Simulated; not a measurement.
**SrSi (CsCl type): from the first guess to the electronic structure**

Computed with an electronic-structure code (DFT r²SCAN, scalar-relativistic, plane waves, PAW (the target; the first runs use scalar-relativistic PBE), unless a step's input says otherwise).

**1. The system as given**

It takes space group Pm-3m (No. 221, cubic). The conventional cell has a = 3.845 Å, b = 3.845 Å, c = 3.845 Å, α = 90.00°, β = 90.00°, γ = 90.00°. Sr (site symmetry m-3m) is surrounded by 8 Si at 3.33 Å. Si (site symmetry m-3m) is surrounded by 8 Sr at 3.33 Å.

Structure file:

```xyz
2
Lattice="3.8449 0.0000 0.0000 0.0000 3.8449 0.0000 0.0000 0.0000 3.8449" Properties=species:S:1:pos:R:3 pbc="T T T"
Sr    0.0000    0.0000    0.0000
Si    1.9224    1.9224    1.9224
```

**2. At the starting volume (PBE, 6×6×6 mesh)**

input.yaml

```yaml
crystal:
  lattice:
    - [3.84489682, 0.0, 0.0]
    - [0.0, 3.84489682, 0.0]
    - [0.0, 0.0, 3.84489682]
  atoms:
    - { symbol: Sr, position: [0.0, 0.0, 0.0] }
    - { symbol: Si, position: [0.5, 0.5, 0.5] }
basis:
  ecutwfc: 420
  ecutrho_ratio: 4
kpoints:
  mp_grid: { grid: [6, 6, 6] }
hamiltonian:
  xc: pbe
scf:
  occupations: { method: gaussian, width: 0.05 }
output:
  forces: true
  stress: true
  eigenvalues: true
```

Run with:

```
$ dft run input.yaml --threads 2 --pin off --max-ram 2662MiB --backend cpu --events-out ev --progress --plain --runs-dir out
```

**Question.** How long does this run take on 2 threads of Arm Neoverse N1, shared host, and how much memory does it need?

About 1.4 s, with a peak of 0.34 GiB.
